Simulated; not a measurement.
# An In vacancy in wurtzite InP, 95 atoms, charge −3, part 2 of 2

unnamed code, PAW. Earlier steps stand in the parts before.

## 3. HSE06 on the final geometry

Contents of in.yaml:

```yaml
crystal:
  lattice:
    - [12.447363, 0.000000, 0.000000]
    - [0.000002, 14.372976, 0.000000]
    - [0.000000, 0.000000, 13.616190]
  atoms:
    - { symbol: In, position: [0.000240, 0.167070, 0.000238] }
    - { symbol: In, position: [0.000341, 0.167548, 0.497751] }
    - { symbol: In, position: [0.334178, 0.168271, 0.001066] }
    - { symbol: In, position: [0.334185, 0.177962, 0.496124] }
    - { symbol: In, position: [0.168141, 0.415946, 0.001149] }
    - { symbol: In, position: [0.177484, 0.410889, 0.496015] }
    - { symbol: In, position: [0.000043, 0.665236, 0.999809] }
    - { symbol: In, position: [0.999984, 0.663613, 0.499044] }
    - { symbol: In, position: [0.666251, 0.168230, 0.001083] }
    - { symbol: In, position: [0.666496, 0.178033, 0.495920] }
    - { symbol: In, position: [0.500292, 0.416416, 0.004538] }
    - { symbol: In, position: [0.334587, 0.665056, 0.001129] }
    - { symbol: In, position: [0.344292, 0.660391, 0.495895] }
    - { symbol: In, position: [0.167299, 0.916621, 0.000052] }
    - { symbol: In, position: [0.168102, 0.916619, 0.499326] }
    - { symbol: In, position: [0.832170, 0.415824, 0.001158] }
    - { symbol: In, position: [0.823483, 0.410571, 0.495824] }
    - { symbol: In, position: [0.665558, 0.665046, 0.001093] }
    - { symbol: In, position: [0.655921, 0.660240, 0.496069] }
    - { symbol: In, position: [0.500169, 0.917125, 0.999939] }
    - { symbol: In, position: [0.500258, 0.918233, 0.498436] }
    - { symbol: In, position: [0.832991, 0.916652, 0.000047] }
    - { symbol: In, position: [0.832332, 0.916598, 0.499310] }
    - { symbol: In, position: [0.167609, 0.084281, 0.251099] }
    - { symbol: In, position: [0.168410, 0.085031, 0.748833] }
    - { symbol: In, position: [0.999874, 0.334743, 0.251890] }
    - { symbol: In, position: [0.999753, 0.334960, 0.748342] }
    - { symbol: In, position: [0.499850, 0.084135, 0.252034] }
    - { symbol: In, position: [0.499926, 0.085231, 0.747258] }
    - { symbol: In, position: [0.334619, 0.334316, 0.262441] }
    - { symbol: In, position: [0.343448, 0.338879, 0.747202] }
    - { symbol: In, position: [0.167065, 0.582494, 0.252096] }
    - { symbol: In, position: [0.168265, 0.581874, 0.747031] }
    - { symbol: In, position: [0.999813, 0.832743, 0.250504] }
    - { symbol: In, position: [0.999790, 0.832954, 0.748950] }
    - { symbol: In, position: [0.832086, 0.084260, 0.251121] }
    - { symbol: In, position: [0.831440, 0.085041, 0.748808] }
    - { symbol: In, position: [0.665215, 0.334220, 0.262788] }
    - { symbol: In, position: [0.655948, 0.338741, 0.746976] }
    - { symbol: In, position: [0.499665, 0.581711, 0.262400] }
    - { symbol: In, position: [0.499612, 0.572407, 0.747061] }
    - { symbol: In, position: [0.333443, 0.831938, 0.250916] }
    - { symbol: In, position: [0.333873, 0.830886, 0.748722] }
    - { symbol: In, position: [0.832217, 0.582466, 0.252092] }
    - { symbol: In, position: [0.831138, 0.581611, 0.747080] }
    - { symbol: In, position: [0.666137, 0.831952, 0.250982] }
    - { symbol: In, position: [0.665688, 0.830852, 0.748662] }
    - { symbol: P, position: [0.000011, 0.167079, 0.187900] }
    - { symbol: P, position: [0.000116, 0.166790, 0.686624] }
    - { symbol: P, position: [0.333814, 0.168864, 0.188567] }
    - { symbol: P, position: [0.333511, 0.169332, 0.685946] }
    - { symbol: P, position: [0.168691, 0.415493, 0.188631] }
    - { symbol: P, position: [0.168584, 0.414900, 0.685985] }
    - { symbol: P, position: [0.999806, 0.665729, 0.187605] }
    - { symbol: P, position: [0.999779, 0.665858, 0.687355] }
    - { symbol: P, position: [0.666209, 0.168832, 0.188551] }
    - { symbol: P, position: [0.666646, 0.169280, 0.685846] }
    - { symbol: P, position: [0.500089, 0.416520, 0.189964] }
    - { symbol: P, position: [0.499860, 0.416410, 0.662785] }
    - { symbol: P, position: [0.334981, 0.665075, 0.188547] }
    - { symbol: P, position: [0.335872, 0.665045, 0.685802] }
    - { symbol: P, position: [0.166919, 0.916806, 0.187810] }
    - { symbol: P, position: [0.167307, 0.916870, 0.687578] }
    - { symbol: P, position: [0.831283, 0.415491, 0.188621] }
    - { symbol: P, position: [0.831035, 0.414649, 0.685898] }
    - { symbol: P, position: [0.664681, 0.665102, 0.188541] }
    - { symbol: P, position: [0.663953, 0.664897, 0.685931] }
    - { symbol: P, position: [0.499962, 0.916953, 0.187639] }
    - { symbol: P, position: [0.499962, 0.916949, 0.686994] }
    - { symbol: P, position: [0.833001, 0.916802, 0.187818] }
    - { symbol: P, position: [0.832612, 0.916886, 0.687588] }
    - { symbol: P, position: [0.168951, 0.084196, 0.438511] }
    - { symbol: P, position: [0.167259, 0.083601, 0.937277] }
    - { symbol: P, position: [0.000496, 0.335393, 0.439118] }
    - { symbol: P, position: [0.999989, 0.333777, 0.937090] }
    - { symbol: P, position: [0.499998, 0.085555, 0.439114] }
    - { symbol: P, position: [0.499996, 0.083706, 0.936331] }
    - { symbol: P, position: [0.357633, 0.345478, 0.446357] }
    - { symbol: P, position: [0.334452, 0.333972, 0.936309] }
    - { symbol: P, position: [0.168512, 0.582015, 0.439232] }
    - { symbol: P, position: [0.167051, 0.582757, 0.936194] }
    - { symbol: P, position: [0.000037, 0.832431, 0.438260] }
    - { symbol: P, position: [0.999910, 0.832875, 0.937267] }
    - { symbol: P, position: [0.831319, 0.084152, 0.438551] }
    - { symbol: P, position: [0.832778, 0.083623, 0.937266] }
    - { symbol: P, position: [0.642660, 0.345632, 0.446713] }
    - { symbol: P, position: [0.665459, 0.333855, 0.936102] }
    - { symbol: P, position: [0.499789, 0.558801, 0.446261] }
    - { symbol: P, position: [0.499829, 0.581793, 0.936133] }
    - { symbol: P, position: [0.333978, 0.831079, 0.438407] }
    - { symbol: P, position: [0.333516, 0.832354, 0.937176] }
    - { symbol: P, position: [0.831048, 0.581801, 0.439202] }
    - { symbol: P, position: [0.832648, 0.582659, 0.936222] }
    - { symbol: P, position: [0.666003, 0.830989, 0.438455] }
    - { symbol: P, position: [0.666354, 0.832355, 0.937140] }
  symmetry: { detect: false }
kpoints:
  mp_grid: { grid: [1, 1, 1], shift: [0.25, 0.25, 0.25] }
hamiltonian:
  xc: hse06
total_charge: -3
scf:
  occupations: { method: fermi_dirac, width: 0.01 }
output:
  forces: true
  eigenvalues: true
  populations: true
  charged_corrections: { epsilon: 12.5 }
  eigenstates: { kpoints: [[0.25, 0.25, 0.25]], e_range: [-6.0, 6.0], localisation: true }
  write_density: true
  write_potential: true
  elf: true
  volumetric_format: npy
```

The run is started by

```console
$ dft run in.yaml --threads 4 --pin off --max-ram 61750MiB --runs-dir r --events-out ev --progress --plain --backend cuda --devices 0, --max-vram 37GiB
```

Standard output:

```text
Pseudopotentials: kind: paw
Functional definition: HSE06
  parameter a = 0.25
  parameter omega = 0.11/bohr
  exchange = pbe_x - a*pbe_x_sr(omega) + a*exact_x_sr(omega)
  correlation = pbe_c
Crystal: 95 atoms, lattice volume = 2436.013 Å³
Basis set: ecut = 420 eV, 47573 PW (Γ), exchange–correlation on 180×200×192 points (8 copies of the dense FFT grid, shifted against one another)
Bands: 522, of which v1, the nominal top of the filled ones, is band 427 counted from 1 (426 counted from 0)
Symmetry: 1 space group operations
k-points: 1
Non-local potential: In, projectors of the file, l = 0: 2, l = 1: 2, l = 2: 2, l = 3: 2
Non-local potential: P, projectors of the file, l = 0: 2, l = 1: 2, l = 2: 2
PAW form: soft (Blöchl's): semilocal exchange-correlation on the pseudo side does not see the compensation charge
PAW frozen core: In, regenerated for the run's functional, and the local potential with it (the file was generated under x = pbe(κ = 0.804, μ = 0.2195149727645171), c = pbe(β = 0.06672455060314922))
PAW frozen core: P, regenerated for the run's functional, and the local potential with it (the file was generated under x = pbe(κ = 0.804, μ = 0.2195149727645171), c = pbe(β = 0.06672455060314922))
PAW one-centre angular grid: In, 590 points (default); XC on 64 Gauss nodes
PAW one-centre angular grid: P, 110 points (default); XC on 64 Gauss nodes
Initial density: superposition of atomic densities (neutral atoms scaled as one to the charged cell's electrons: chi_scale 0, normalization atom), corrected by the library's trained network
Initial wavefunctions: pseudopotential atomic-orbital guess
Functional: x = pbe(κ = 0.804, μ = 0.2195149727645171), c = pbe(β = 0.06672455060314922), warm-up for x = pbe(κ = 0.804, μ = 0.2195149727645171) + 0.25 (exact − pbe) at short range (hse, ω = 0.20786987370883472 Å⁻¹), c = pbe(β = 0.06672455060314922); HSE06 as pw.x's `hse` composes it (authors' and Libxc's form: `xc: wpbeh`)
SCF iter   1: F=—  HF=-299369.529861 eV  |F-HF|=—  |Δ(HF+E_count)|=         —  Δρ=6.53e-3  dr2=1.74e0  ethr=1.77e-3  ⟨swp⟩=14.0  Hψ=2830  notcnv=0
preconditioner: auto → none  [insulator: Δε(μ)=1.644 eV  Ē_g=13.028 eV  σ=0.010 eV  W_gap=1.00  n_scr=510 (ndim 8)  ℏωp=22.0 eV  f_vac=0.031  D(μ)=0.00/eV (n_scr^D=0)]
SCF iter   2: F=—  HF=-299369.624027 eV  |F-HF|=—  |Δ(HF+E_count)|=   9.42e-2  Δρ=3.88e-3  dr2=4.23e0  ethr=2.04e-4  ⟨swp⟩=10.0  Hψ=1857  notcnv=0  defer=27  recentre
SCF iter   3: F=—  HF=-299369.175699 eV  |F-HF|=—  |Δ(HF+E_count)|=   4.48e-1  Δρ=2.46e-3  dr2=6.22e-1  ethr=2.04e-4  ⟨swp⟩=8.0  Hψ=1651  notcnv=0  defer=53
iter 4 solved again at ethr=2.80e-6 eV; its pass at ethr=7.28e-5 eV (dr2=2.39e-2 eV) is discarded
SCF iter   4: F=—  HF=-299369.054718 eV  |F-HF|=—  |Δ(HF+E_count)|=   1.21e-1  Δρ=5.48e-4  dr2=2.50e-2  ethr=2.80e-6  ⟨swp⟩=12.0  Hψ=3015  notcnv=0  defer=20
SCF iter   5: F=—  HF=-299369.051151 eV  |F-HF|=—  |Δ(HF+E_count)|=   3.57e-3  Δρ=3.29e-4  dr2=1.01e-2  ethr=2.80e-6  ⟨swp⟩=20.0  Hψ=1642  notcnv=2  defer=2
SCF iter   6: F=—  HF=-299369.050243 eV  |F-HF|=—  |Δ(HF+E_count)|=   9.08e-4  Δρ=1.80e-4  dr2=5.83e-3  ethr=1.18e-6  ⟨swp⟩=9.0  Hψ=1558  notcnv=0  defer=16
SCF iter   7: F=—  HF=-299369.049545 eV  |F-HF|=—  |Δ(HF+E_count)|=   6.98e-4  Δρ=8.70e-5  dr2=5.17e-4  ethr=6.83e-7  ⟨swp⟩=7.0  Hψ=1056  notcnv=0  defer=3
SCF iter   8: F=-299369.049510 eV  HF=-299369.049530 eV  |F-HF|=2.01e-5  |Δ(HF+E_count)|=   1.50e-5  Δρ=4.73e-5  dr2=6.25e-5  ethr=6.06e-8  ⟨swp⟩=20.0  Hψ=1220  notcnv=1  defer=2
SCF 1 stopped early in 8 iterations: F = -299369.049510 eV  dr2 = 6.25e-5
Initial density: handed on by an earlier stage of this run
Initial wavefunctions: those handed on with the density
Functional: x = pbe(κ = 0.804, μ = 0.2195149727645171) + 0.25 (exact − pbe) at short range (hse, ω = 0.20786987370883472 Å⁻¹), c = pbe(β = 0.06672455060314922); HSE06 as pw.x's `hse` composes it (authors' and Libxc's form: `xc: wpbeh`)
Exchange kernel: α = 0.2500, screened, ω = 0.2079 Å⁻¹, Wigner–Seitz truncation, v(0) = 1007.6976 eV·Å³, q-mesh 1×1×1, nearest image of the exchange supercell L = 12.45 Å, pair-density grid 60×64×60, without the augmentation charges, whose exchange is taken in its separable form (sized by the pseudopotential files, 90×100×96 at the most)
Frozen-core exchange: fock
SCF iter   1: F=—  HF=-299581.647148 eV  |F-HF|=—  |Δ(HF+E_count)|=         —  Δρ=5.27e-3  dr2=4.57e-1  ethr=7.32e-8  ⟨swp⟩=16.0  Hψ=3973  notcnv=0
preconditioner: auto → none  [insulator: Δε(μ)=2.170 eV  Ē_g=15.139 eV  σ=0.010 eV  W_gap=1.00  n_scr=510 (ndim 8)  ℏωp=22.0 eV  f_vac=0.025  D(μ)=0.00/eV (n_scr^D=0)]
SCF iter   2: F=—  HF=-299581.556602 eV  |F-HF|=—  |Δ(HF+E_count)|=   9.05e-2  Δρ=1.91e-3  dr2=1.40e-1  ethr=7.32e-8  ⟨swp⟩=6.0  Hψ=2545  notcnv=0
SCF iter   3: F=—  HF=-299581.570812 eV  |F-HF|=—  |Δ(HF+E_count)|=   1.42e-2  Δρ=9.06e-4  dr2=2.18e-1  ethr=7.32e-8  ⟨swp⟩=8.0  Hψ=2616  notcnv=0
SCF iter   4: F=—  HF=-299581.538438 eV  |F-HF|=—  |Δ(HF+E_count)|=   3.24e-2  Δρ=2.38e-4  dr2=4.01e-2  ethr=7.32e-8  ⟨swp⟩=6.0  Hψ=2492  notcnv=0
SCF iter   5: F=—  HF=-299581.816306 eV  |F-HF|=—  |Δ(HF+E_count)|=   2.78e-1  Δρ=7.86e-4  dr2=1.24e-2  ethr=7.32e-8  ⟨swp⟩=8.0  Hψ=2460  notcnv=0
SCF iter   6: F=—  HF=-299581.813605 eV  |F-HF|=—  |Δ(HF+E_count)|=   2.70e-3  Δρ=1.51e-4  dr2=2.18e-3  ethr=7.32e-8  ⟨swp⟩=5.0  Hψ=1588  notcnv=0
SCF iter   7: F=—  HF=-299581.819395 eV  |F-HF|=—  |Δ(HF+E_count)|=   5.79e-3  Δρ=1.48e-4  dr2=8.53e-4  ethr=7.32e-8  ⟨swp⟩=6.0  Hψ=1941  notcnv=0
SCF iter   8: F=-299581.819163 eV  HF=-299581.819206 eV  |F-HF|=4.33e-5  |Δ(HF+E_count)|=   1.89e-4  Δρ=2.99e-5  dr2=1.10e-4  ethr=7.32e-8  ⟨swp⟩=3.0  Hψ=1095  notcnv=0
SCF 2 stopped early in 8 iterations: F = -299581.819163 eV  dr2 = 1.10e-4
  Residual-converged pass: ⟨swp⟩=6.0  Hψ=1875  notcnv=0  max |occ|·‖R‖ = 5.8e-6 eV (tolerance 6.7e-6 eV)  dr2=1.29e-4  dr2_onsite=1.89e-6  max |Δocc| = 0.0e0
hybrid outer 1: dexx = +3.127e-1 eV, tail = 4.27e-4 eV
SCF iter   1: F=—  HF=-299581.811235 eV  |F-HF|=—  |Δ(HF+E_count)|=         —  Δρ=4.86e-5  dr2=7.14e-5  ethr=2.50e-7  ⟨swp⟩=12.0  Hψ=1376  notcnv=0
preconditioner: auto → none  [insulator: Δε(μ)=2.156 eV  Ē_g=15.111 eV  σ=0.010 eV  W_gap=1.00  n_scr=510 (ndim 8)  ℏωp=22.0 eV  f_vac=0.026  D(μ)=0.00/eV (n_scr^D=0)]
SCF iter   2: F=—  HF=-299581.811233 eV  |F-HF|=—  |Δ(HF+E_count)|=   2.57e-6  Δρ=1.62e-5  dr2=8.52e-6  ethr=7.81e-9  ⟨swp⟩=4.0  Hψ=1405  notcnv=0
SCF iter   3: F=—  HF=-299581.811242 eV  |F-HF|=—  |Δ(HF+E_count)|=   9.31e-6  Δρ=8.49e-6  dr2=6.67e-6  ethr=8.41e-10  ⟨swp⟩=10.0  Hψ=1498  notcnv=0
SCF iter   4: F=—  HF=-299581.811242 eV  |F-HF|=—  |Δ(HF+E_count)|=   3.75e-7  Δρ=4.44e-6  dr2=4.68e-6  ethr=7.58e-10  ⟨swp⟩=6.0  Hψ=1085  notcnv=0
SCF iter   5: F=—  HF=-299581.811241 eV  |F-HF|=—  |Δ(HF+E_count)|=   7.85e-7  Δρ=2.31e-6  dr2=1.01e-6  ethr=5.26e-10  ⟨swp⟩=3.0  Hψ=987  notcnv=0
SCF iter   6: F=—  HF=-299581.811241 eV  |F-HF|=—  |Δ(HF+E_count)|=   1.59e-7  Δρ=7.89e-7  dr2=9.19e-8  ethr=9.54e-11  ⟨swp⟩=7.0  Hψ=1196  notcnv=0  defer=1
SCF iter   7: F=—  HF=-299581.811241 eV  |F-HF|=—  |Δ(HF+E_count)|=   3.29e-7  Δρ=1.18e-6  dr2=9.95e-8  ethr=5.79e-12  ⟨swp⟩=12.0  Hψ=2028  notcnv=0  defer=1
SCF iter   8: F=-299581.811241 eV  HF=-299581.811241 eV  |F-HF|=1.30e-8  |Δ(HF+E_count)|=   2.00e-8  Δρ=4.08e-7  dr2=1.68e-8  ethr=5.79e-12  ⟨swp⟩=6.0  Hψ=1102  notcnv=0
SCF 3 converged in 8 iterations: F = -299581.811241 eV  dr2 = 1.68e-8
  Residual-converged pass: ⟨swp⟩=3.0  Hψ=1018  notcnv=0  max |occ|·‖R‖ = 2.6e-6 eV (tolerance 3.1e-6 eV)  dr2=1.86e-8  dr2_onsite=3.09e-10  max |Δocc| = 0.0e0
[... from here the SCF cycle lines were not kept, up to the last twenty ...]
hybrid outer 2: dexx = +1.115e-5 eV, tail = 7.45e-8 eV, Δε = 2.58e-3 eV (about 4.89e-5 eV left of the loop's levels), ΔF = 1.23e-2 eV/Å (tail 1.29e-3)
SCF iter   1: F=—  HF=-299581.811240 eV  |F-HF|=—  |Δ(HF+E_count)|=         —  Δρ=6.38e-7  dr2=2.75e-8  ethr=4.36e-11  ⟨swp⟩=20.0  Hψ=1738  notcnv=4
preconditioner: auto → none  [insulator: Δε(μ)=2.158 eV  Ē_g=15.111 eV  σ=0.010 eV  W_gap=1.00  n_scr=510 (ndim 8)  ℏωp=22.0 eV  f_vac=0.026  D(μ)=0.00/eV (n_scr^D=0)]
SCF iter   2: F=-299581.811240 eV  HF=-299581.811240 eV  |F-HF|=6.23e-9  |Δ(HF+E_count)|=   1.57e-9  Δρ=2.15e-7  dr2=7.33e-9  ethr=3.09e-12  ⟨swp⟩=4.0  Hψ=1233  notcnv=0
SCF 4 converged in 2 iterations: F = -299581.811240 eV  dr2 = 7.33e-9
  Residual-converged pass: ⟨swp⟩=3.0  Hψ=1013  notcnv=0  max |occ|·‖R‖ = 1.9e-6 eV (tolerance 2.2e-6 eV)  dr2=7.83e-9  dr2_onsite=9.56e-11  max |Δocc| = 0.0e0
hybrid outer 3: dexx = +2.231e-9 eV, tail = 1.48e-8 eV, Δε = 7.30e-5 eV (about 4.83e-5 eV left of the loop's levels), ΔF = 6.16e-5 eV/Å (tail 3.35e-4)
NSCF: frozen V_eff on 1 k-points
hybrid SCF converged: 3 outer / 18 inner (+8 warm-up), last move |dexx| = 2.23e-9 eV, tail = 1.48e-8 eV
Stability not checked: this state was not tested for a lower state beside it, because the functional holds exact exchange (a hybrid, or Hartree-Fock), whose exchange loop this test does not read (fock_operator; see scf.lower_state_search)
Free energy (F): -299581.811240 eV
Harris-Foulkes:  -299581.811240 eV  (|F-HF|=6.23e-9)
Internal energy: -299581.811240 eV  (E = F + TS)
E sigma→0 (E₀):  -299581.811240 eV
Fermi energy:    7.590573 eV
--- Per-component energies (eV) ---
  E_band       = -3960.024945
  E_kinetic    = 14816.781515
  E_local      = -66784.198523  (includes V_loc(G=0)·N_el)
  E_nonlocal   = 18897.902706
  E_hartree    = 26423.003289
  E_xc         = -10439.425612
  E_vxc        = -6099.649824  (∫ρ·V_xc dr)
  E_exx        = -1912.129862  (= α·E_x^exact, valence–valence)
  E_paw        = -223642.816396  (= ΣΔE_a)
  E_vpaw       = -13812.610694  (= ΣTr[D̂ρ^β])
  E_aug_tail   = 0.001397  (compensation charges beyond the density's cutoff)
  E_ewald      = -56961.326235
  E_core_change = 20.396447  (= ΣΔE_core)
  E_smearing   = -0.000000  (= −TS)
  E_closure    = 0.000034  (closes the sum)
  E_deformation_potential = -38.357435  (in the stress; not in F)
  Σ components = -299581.811240   (vs F -299581.811240, Δ=-5.82e-11)
--- Forces (eV/Å), atoms counted from 1 ---
  atom   1  In    -0.00700399     0.00440053    -0.00370123
  atom   2  In    -0.00528965     0.00760724     0.00310354
[... 3 atoms left out ...]
  atom   6  In     0.04521254    -0.00445013    -0.00069855
[... 3 atoms left out ...]
  atom  10  In    -0.03566334     0.04968835     0.00034953
[... 2 atoms left out ...]
  atom  13  In     0.02394923    -0.05069882    -0.00000323
[... 5 atoms left out ...]
  atom  19  In    -0.04061404    -0.05289629    -0.00134023
[... 10 atoms left out ...]
  atom  30  In     0.03074195     0.01559030     0.04823447
[... 9 atoms left out ...]
  atom  40  In     0.00580682    -0.03761166     0.04570482
  atom  41  In     0.00682271    -0.04358961    -0.04498962
[... 17 atoms left out ...]
  atom  59  P     -0.00741695     0.00473170     0.23220898
[... 18 atoms left out ...]
  atom  78  P     -0.19079021    -0.11180142    -0.07536395
[... 7 atoms left out ...]
  atom  86  P      0.20070333    -0.11792373    -0.08047364
[... 1 atom left out ...]
  atom  88  P      0.00543096     0.23051042    -0.07809812
[... 7 atoms left out ...]
  max |Σ_I F_I| component: 3.07e-4 eV/Å
--- Charged-cell corrections in eV (Makov–Payne, q = -3.000 e, ε = 12.500) ---
  F (periodic)     = -299581.811240  (uncorrected; the corrections below are reported, never added to it)
  E_corr1          = +1.087245  (monopole, q²α_M/2εL)
  F Makov-Payne    = -299580.723996  (F + E_corr1; no measured alignment; for a localised charge, not one spread in a band: unchecked)
--- Band table (eV) ---
  k-point 0: bands = [... 415 lower levels ..., "5.4692", "5.4994", "5.5492", "5.6446", "5.6999", "5.7723", "5.8475", "5.8884", "5.9984", "6.2608", "6.3954", "6.5117", "8.6694", "8.8231", "8.8687", "8.9210", "8.9377", "8.9635", "9.1759", "9.2036", "9.2166", "9.2430", "9.2730", "9.2861", ... 83 higher levels ...]
--- Löwdin populations: 95 sites ---
  site symbol       q [e]
     0     In     12.6684
     1     In     12.6691
[... 3 atoms left out ...]
     5     In     12.6904
[... 6 atoms left out ...]
    12     In     12.6905
[... 5 atoms left out ...]
    18     In     12.6888
[... 10 atoms left out ...]
    29     In     12.6920
[... 9 atoms left out ...]
    39     In     12.6926
[... 18 atoms left out ...]
    58      P      5.3136
[... 18 atoms left out ...]
    77      P      5.3117
[... 7 atoms left out ...]
    85      P      5.3153
[... 1 atom left out ...]
    87      P      5.3132
[... 7 atoms left out ...]
  spilling = 0.002631 (of n_electrons = 854.000000)
```

It took 2.6 min on 1 × NVIDIA H100 80GB HBM3 with 4 threads of AMD EPYC 7R13, shared host; peak host memory 7.8 GiB.

Spacing of the frontier levels at the single k point (¼, ¼, ¼): 2.16 eV (6.512 to 8.669 eV).

The states next to the gap (eigenstates.tsv), from the top filled level:

```csv
level (eV),spin,filling,atoms sharing it,main element,its share,largest atom
-0.25,both,2.00,11.2,P,0.75,P78 (0.23)
-0.12,both,2.00,19.9,P,0.77,P59 (0.13)
0.00,both,2.00,15.7,P,0.79,P86 (0.19)
2.16,both,0.00,81.6,In,0.54,–
2.31,both,0.00,85.7,P,0.54,–
2.36,both,0.00,86.9,In,0.51,–
2.41,both,0.00,85.5,In,0.51,–
2.43,both,0.00,83.6,In,0.51,–
```

On these atoms HSE06 leaves forces up to 0.25 eV/Å (on P86), as they were relaxed at another level of theory (and may have been on other k points).

## 4. Summary of results

This closing draws on all 2 parts.

| level | time | top filled to lowest empty (eV) |
| --- | --- | --- |
| PBEsol, relaxation | 29 s (GPU) | 1.42 |
| HSE06 | 2.6 min (GPU) | 2.16 |

```
     quantity                             value
   relaxation  6 recorded steps, 1.62 eV gained
largest shift                      0.39 Å (P88)
```

**Reading.** The relaxation lowers the energy by 1.62 eV; the largest shift is 0.39 Å (P88). At the same k points, PBEsol gives a spacing 0.74 eV smaller than the 2.16 eV of HSE06. In a defect cell this spacing can involve defect levels, so it need not be the gap.
